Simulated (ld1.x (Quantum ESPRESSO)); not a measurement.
# Pseudopotential generation for Pr: TM, PBE, part 2 of 2

Aim: build the potential from the settings below, then test how well it stands in for the atom: other configurations, scattering, ghost states and the plane-wave cutoff that it needs.

ld1.x (Quantum ESPRESSO) 7.5; PBE, scalar-relativistic. Step numbers count through all parts.

**3. Transferability test**

File Pr.test.in:

```
 &input
   title='Pr', zed=59., rel=1, dft='PBE', iswitch=2,
   config='[Xe] 4f3 5d0 6s1.75 6p0.25'
 /
 &test
   file_pseudo='Pr.UPF', nconf=8,
   configts(1)='4f3 5s2 5p6 5d0 6s1.75 6p0.25',
   configts(2)='4f3 5s2 5p6 5d0 6s2 6p0',
   configts(3)='4f3 5s2 5p6 5d0 6s1 6p0',
   configts(4)='4f3 5s2 5p6 5d0 6s0 6p0',
   configts(5)='4f3 5s2 5p6 5d0 6s1 6p1',
   configts(6)='4f3 5s2 5p6 5d0.5 6s1.5 6p0',
   configts(7)='4f2 5s2 5p6 5d1 6s2 6p0',
   configts(8)='4f2 5s2 5p6 5d1 6s1 6p0'
 /
```

The run is started by

```sh
ld1.x < Pr.test.in > Pr.test.out
```

Pr.test.out, the pseudopotential blocks, each with the warnings that came before it:

```text
     Warning: n=1, l=0 expected 0 nodes, found 1
     ---------------------- Testing the pseudopotential ----------------------

     Pr
     scalar relativistic calculation

     atomic number is 59.00   valence charge is 13.00
     dft =PBE   lsd =0 sic =0 latt =0  beta=0.20 tr2=1.0E-14
     mesh =1255 r(mesh) =  99.23220 xmin = -7.00 dx = 0.01250

     n l     nl             e AE (Ry)        e PS (Ry)    De AE-PS (Ry)
     4 3     4F   1( 3.00)       -0.11326       -0.11321       -0.00006
     1 0     5S   1( 2.00)       -2.89078       -2.89078       -0.00000
     2 1     5P   1( 6.00)       -1.60041       -1.60041       -0.00000
     3 2     5D   1( 0.00)       -0.16567       -0.16567       -0.00000
     2 0     6S   1( 1.75)       -0.26699       -0.23794       -0.02904  !
     3 1     6P   1( 0.25)       -0.10212       -0.10728        0.00516  !

     eps = 1.7E-15  iter = 16

     Etot =  -18474.627481 Ry,   -9237.313740 Ha, -251360.112062 eV
     Etotps =   -94.235326 Ry,     -47.117663 Ha,   -1282.136930 eV

     Ekin =      76.626864 Ry,      38.313432 Ha,    1042.561596 eV
     Encl =    -190.339531 Ry,     -95.169766 Ha,   -2589.701249 eV
     Ehrt =      81.596938 Ry,      40.798469 Ha,    1110.182903 eV
     Ecxc =     -11.779623 Ry,      -5.889812 Ha,    -160.269937 eV
     Epseu=     -50.339974 Ry,     -25.169987 Ha,    -684.910243 eV

     ---------------------- End of pseudopotential test ----------------------

     ---------------------- Testing the pseudopotential ----------------------

     Pr
     [...]
     n l     nl             e AE (Ry)        e PS (Ry)    De AE-PS (Ry)
     4 3     4F   1( 3.00)       -0.09188       -0.09951        0.00763  !
     1 0     5S   1( 2.00)       -2.86836       -2.87618        0.00782  !
     2 1     5P   1( 6.00)       -1.57816       -1.58560        0.00743  !
     3 2     5D   1( 0.00)       -0.14869       -0.15382        0.00513  !
     2 0     6S   1( 2.00)       -0.25442       -0.22949       -0.02493  !
     3 1     6P   1( 0.00)       -0.09148       -0.09959        0.00811  !

     eps = 6.9E-15  iter = 17

     Etot =  -18474.668431 Ry,   -9237.334216 Ha, -251360.669225 eV
     Etotps =   -94.267896 Ry,     -47.133948 Ha,   -1282.580068 eV
     dEtot_ae =      -0.040951 Ry
     dEtot_ps =      -0.032570 Ry,   Delta E=      -0.008381 Ry

     [...]
     ---------------------- End of pseudopotential test ----------------------

     Warning: n=4, l=3 expected 0 nodes, found 1
     ---------------------- Testing the pseudopotential ----------------------

     Pr
     [...]
     n l     nl             e AE (Ry)        e PS (Ry)    De AE-PS (Ry)
     4 3     4F   1( 3.00)       -0.51664       -0.50038       -0.01626  !
     1 0     5S   1( 2.00)       -3.29890       -3.28170       -0.01721  !
     2 1     5P   1( 6.00)       -2.00786       -1.99147       -0.01640  !
     3 2     5D   1( 0.00)       -0.53977       -0.52815       -0.01161  !
     2 0     6S   1( 1.00)       -0.59394       -0.54760       -0.04634  !
     3 1     6P   1( 0.00)       -0.38207       -0.38688        0.00481

     eps = 6.2E-15  iter = 16

     Etot =  -18474.247966 Ry,   -9237.123983 Ha, -251354.948499 eV
     Etotps =   -93.882285 Ry,     -46.941142 Ha,   -1277.333553 eV
     dEtot_ae =       0.379515 Ry
     dEtot_ps =       0.353042 Ry,   Delta E=       0.026473 Ry

     [...]
     ---------------------- End of pseudopotential test ----------------------

     ---------------------- Testing the pseudopotential ----------------------

     Pr
     [...]
     n l     nl             e AE (Ry)        e PS (Ry)    De AE-PS (Ry)
     4 3     4F   1( 3.00)       -1.01718       -0.96749       -0.04969  !
     1 0     5S   1( 2.00)       -3.80489       -3.75445       -0.05045  !
     2 1     5P   1( 6.00)       -2.50940       -2.46220       -0.04720  !
     3 2     5D   1( 0.00)       -0.99255       -0.95764       -0.03491  !
     2 0     6S   1( 0.00)       -0.96939       -0.89067       -0.07872  !
     3 1     6P   1( 0.00)       -0.69991       -0.69812       -0.00179

     eps = 7.6E-16  iter = 12

     Etot =  -18473.466989 Ry,   -9236.733495 Ha, -251344.322773 eV
     Etotps =   -93.162125 Ry,     -46.581062 Ha,   -1267.535281 eV
     dEtot_ae =       1.160491 Ry
     dEtot_ps =       1.073201 Ry,   Delta E=       0.087290 Ry

     [...]
     ---------------------- End of pseudopotential test ----------------------

     ---------------------- Testing the pseudopotential ----------------------

     Pr
     [...]
     n l     nl             e AE (Ry)        e PS (Ry)    De AE-PS (Ry)
     4 3     4F   1( 3.00)       -0.17491       -0.15188       -0.02302  !
     1 0     5S   1( 2.00)       -2.95539       -2.93220       -0.02319  !
     2 1     5P   1( 6.00)       -1.66426       -1.64242       -0.02184  !
     3 2     5D   1( 0.00)       -0.21375       -0.19906       -0.01468  !
     2 0     6S   1( 1.00)       -0.30130       -0.26106       -0.04024  !
     3 1     6P   1( 1.00)       -0.13062       -0.12823       -0.00239

     eps = 9.2E-15  iter = 19

     Etot =  -18474.501638 Ry,   -9237.250819 Ha, -251358.399882 eV
     Etotps =   -94.136488 Ry,     -47.068244 Ha,   -1280.792163 eV
     dEtot_ae =       0.125843 Ry
     dEtot_ps =       0.098839 Ry,   Delta E=       0.027004 Ry

     [...]
     ---------------------- End of pseudopotential test ----------------------

     ---------------------- Testing the pseudopotential ----------------------

     Pr
     [...]
     n l     nl             e AE (Ry)        e PS (Ry)    De AE-PS (Ry)
     4 3     4F   1( 3.00)       -0.04841       -0.04752       -0.00089
     1 0     5S   1( 2.00)       -2.82050       -2.81915       -0.00135
     2 1     5P   1( 6.00)       -1.53343       -1.53098       -0.00245
     3 2     5D   1( 0.50)       -0.12173       -0.12043       -0.00130
     2 0     6S   1( 1.50)       -0.23722       -0.21054       -0.02668  !
     3 1     6P   1( 0.00)       -0.08256       -0.08719        0.00463

     eps = 5.2E-15  iter = 22

     Etot =  -18474.613027 Ry,   -9237.306514 Ha, -251359.915416 eV
     Etotps =   -94.226271 Ry,     -47.113136 Ha,   -1282.013729 eV
     dEtot_ae =       0.014453 Ry
     dEtot_ps =       0.009055 Ry,   Delta E=       0.005398 Ry

     [...]
     ---------------------- End of pseudopotential test ----------------------

     ---------------------- Testing the pseudopotential ----------------------

     Pr
     [...]
     n l     nl             e AE (Ry)        e PS (Ry)    De AE-PS (Ry)
     4 3     4F   1( 2.00)       -0.45685       -0.47009        0.01325  !
     1 0     5S   1( 2.00)       -3.09928       -3.13563        0.03635  !
     2 1     5P   1( 6.00)       -1.76194       -1.78219        0.02026  !
     3 2     5D   1( 1.00)       -0.22049       -0.22538        0.00489
     2 0     6S   1( 2.00)       -0.27981       -0.24877       -0.03104  !
     3 1     6P   1( 0.00)       -0.09884       -0.11360        0.01476  !

     eps = 6.6E-15  iter = 27

     Etot =  -18474.584738 Ry,   -9237.292369 Ha, -251359.530519 eV
     Etotps =   -94.180320 Ry,     -47.090160 Ha,   -1281.388532 eV
     dEtot_ae =       0.042743 Ry
     dEtot_ps =       0.055006 Ry,   Delta E=      -0.012264 Ry

     [...]
     ---------------------- End of pseudopotential test ----------------------

     ---------------------- Testing the pseudopotential ----------------------

     Pr
     [...]
     n l     nl             e AE (Ry)        e PS (Ry)    De AE-PS (Ry)
     4 3     4F   1( 2.00)       -0.89661       -0.88110       -0.01551  !
     1 0     5S   1( 2.00)       -3.53923       -3.54731        0.00808  !
     2 1     5P   1( 6.00)       -2.20092       -2.19373       -0.00719  !
     3 2     5D   1( 1.00)       -0.63059       -0.61452       -0.01607  !
     2 0     6S   1( 1.00)       -0.63409       -0.57865       -0.05544  !
     3 1     6P   1( 0.00)       -0.40494       -0.41812        0.01318  !

     eps = 7.2E-15  iter = 20

     Etot =  -18474.131358 Ry,   -9237.065679 Ha, -251353.361970 eV
     Etotps =   -93.769410 Ry,     -46.884705 Ha,   -1275.797810 eV
     dEtot_ae =       0.496123 Ry
     dEtot_ps =       0.465917 Ry,   Delta E=       0.030206 Ry

     [...]
     ---------------------- End of pseudopotential test ----------------------
```

Energies count from the reference configuration 4f3 5s2 5p6 5d0 6s1.75 6p0.25; the error is all-electron less pseudo. A star marks tests that logged a warning. The frozen-core shift comes from a second all-electron run, not shown, with the core orbitals held at their reference shape; it is that run's ΔE less the relaxed one.

```tsv
valence configuration	charge	ΔE all-electron (eV)	error AE − PS (meV)	frozen-core shift (meV)
4f3 5s2 5p6 5d0 6s2 6p0	0	-0.557	-114	-0.2
4f3 5s2 5p6 5d0 6s1 6p0 *	+1	5.164	+360	n/a
4f3 5s2 5p6 5d0 6s0 6p0	+2	15.789	+1188	+6.0
4f3 5s2 5p6 5d0 6s1 6p1	0	1.712	+367	+0.8
4f3 5s2 5p6 5d0.5 6s1.5 6p0	0	0.197	+73	+0.1
4f2 5s2 5p6 5d1 6s2 6p0	0	0.582	-167	+125
4f2 5s2 5p6 5d1 6s1 6p0	+1	6.750	+411	+128
```

**4. Does it scatter like the atom?**

Taken from the files of the generation run. The phase is arctan(r·u′/u) with u = r·R, unwrapped, with energies in Ry. A pole is an energy at which the radial function vanishes at the test radius. The pseudo phase is shifted by a multiple of π to meet the all-electron one at the reference energy. Levels narrower than the energy grid can be missing from the poles. The last column is the largest difference on the grid between −1 and +1 Ry.

| channel | radius (bohr) | reference (Ry) | poles AE | poles PS | window around the reference with phases within 0.05 rad (Ry) | largest difference near zero (rad) |
| --- | --- | --- | --- | --- | --- | --- |
| s | 3.33 | -2.89 | -2.86, 1.83 | -2.86, 2.58 | below -0.7 | 0.552 |
| p | 3.33 | -1.60 | -1.49, 2.86 | -1.49, 2.31 | below 0.0 | 0.448 |
| d | 3.33 | -0.17 | 0.42, 4.73 | 0.42, 4.54 | below 1.9 | 0.002 |
| f | 3.33 | -0.11 | -0.07, 2.72 | -0.07, 3.02 | below 0.8 | 0.089 |

Phases (rad) along the scan:

| E (Ry) | s AE | s PS | f AE | f PS |
| --- | --- | --- | --- | --- |
| -5.00 | 1.423 | 1.423 | 1.442 | 1.442 |
| -4.48 | 1.412 | 1.412 | 1.436 | 1.436 |
| -3.96 | 1.397 | 1.397 | 1.428 | 1.428 |
| -3.44 | 1.370 | 1.371 | 1.419 | 1.419 |
| -2.92 | -0.333 | -0.327 | 1.408 | 1.408 |
| -2.40 | -1.766 | -1.764 | 1.394 | 1.394 |
| -1.88 | -1.816 | -1.812 | 1.375 | 1.375 |
| -1.36 | -1.883 | -1.873 | 1.349 | 1.349 |
| -0.84 | -2.018 | -1.984 | 1.306 | 1.306 |
| -0.32 | -2.454 | -2.272 | 1.175 | 1.177 |
| 0.20 | -3.898 | -3.346 | -1.885 | -1.879 |
| 0.72 | -4.462 | -4.275 | -2.166 | -2.138 |
| 1.24 | -4.623 | -4.524 | -3.338 | -3.114 |
| 1.76 | -4.704 | -4.627 | -4.387 | -4.296 |
| 2.28 | -4.762 | -4.686 | -4.620 | -4.569 |
| 2.80 | -4.817 | -4.729 | -4.726 | -4.680 |
| 3.32 | -4.887 | -4.765 | -4.810 | -4.750 |
| 3.84 | -5.012 | -4.800 | -4.920 | -4.814 |
| 4.36 | -5.400 | -4.842 | -5.206 | -4.896 |
| 4.88 | -6.942 | -4.899 | -6.829 | -5.060 |

**5. Plane-wave convergence, by spherical Bessel functions**

A separate test, outside the generator: the pseudo-atom's Hamiltonian at the reference potential is diagonalised in spherical Bessel functions j_l(qr) that vanish at 20 bohr, with q² up to the cutoff.

All-electron valence levels (Ry): 5s -2.8908, 6s -0.2670, 5p -1.6004, 6p -0.1021, 4f -0.1133, 5d -0.1657. The lowest levels of each channel (Ry) by cutoff; the last column sums, over occupied levels, occupation times the distance from the level at 400 Ry. A positive value at high cutoff is not a bound level.

| cutoff (Ry) | s #1 | s #2 | p #1 | p #2 | f #1 | d #1 | Σ f·Δε (mRy) |
| --- | --- | --- | --- | --- | --- | --- | --- |
| 8 | -2.8511 | -0.2244 | -1.5802 | -0.1024 | 0.0780 | -0.1507 | 799.0 |
| 15 | -2.8877 | -0.2369 | -1.6002 | -0.1072 | 0.0780 | -0.1655 | 582.7 |
| 25 | -2.8896 | -0.2375 | -1.6004 | -0.1072 | 0.0779 | -0.1657 | 576.5 |
| 40 | -2.8908 | -0.2379 | -1.6004 | -0.1072 | 0.0779 | -0.1657 | 573.5 |
| 55 | -2.8908 | -0.2379 | -1.6004 | -0.1072 | 0.0779 | -0.1657 | 573.4 |
| 80 | -2.8908 | -0.2379 | -1.6004 | -0.1072 | 0.0779 | -0.1657 | 573.3 |
| 110 | -2.8908 | -0.2379 | -1.6004 | -0.1072 | 0.0777 | -0.1657 | 572.8 |
| 160 | -2.8908 | -0.2379 | -1.6004 | -0.1072 | -0.0596 | -0.1657 | 160.7 |
| 230 | -2.8908 | -0.2379 | -1.6004 | -0.1072 | -0.1126 | -0.1657 | 1.6 |
| 260 | -2.8908 | -0.2379 | -1.6004 | -0.1072 | -0.1130 | -0.1657 | 0.5 |
| 350 | -2.8908 | -0.2379 | -1.6004 | -0.1072 | -0.1131 | -0.1657 | 0.2 |
| 400 | -2.8908 | -0.2379 | -1.6004 | -0.1072 | -0.1132 | -0.1657 | 0.0 |

The sum stays within 10 mRy from 230 Ry and within 1 mRy from 260 Ry. The sum leaves out empty levels, which can need more. Ghost test: no level below the all-electron spectrum of its channel (s, p, f, d tested).

**6. Outcome**

This closing draws on all 2 parts.

| quantity | value |
| --- | --- |
| cutoffs for 10 and 1 mRy, occupied levels | 230 Ry and 260 Ry |
| bound ghosts | none found |
| largest miss of a reference level | 395 meV (6s) |
| largest test error (AE − PS) | +1188 meV, for 4f3 5s2 5p6 5d0 6s0 6p0 |
| largest phase difference near zero energy, channels read | 0.552 rad |

Already in the reference configuration the 6s level is off by 395 meV; it has no partial wave or projector of its own. The worst unpolarised test, 4f3 5s2 5p6 5d0 6s0 6p0, is off by 1188 meV on 15.8 eV; by total energies transferability rates as poor. Freezing the core alone would shift it much less, so the error comes from the pseudisation. By its cutoff, 230 Ry for the looser tolerance, it is very hard. The slowest occupied level is 4f: taken alone it needs 230 Ry to come within 1 mRy, against 30 Ry for 5s. The Bessel-basis test finds no level below the valence levels. Of the channels read, s scatters worst near zero energy, by up to 0.55 rad. All of this concerns the isolated atom, not yet a solid.

Time and hardware: the calculation behind this took 4.1 s of wall time on one thread of Intel Xeon 6975P-C. The machine was shared, so the time is rough.
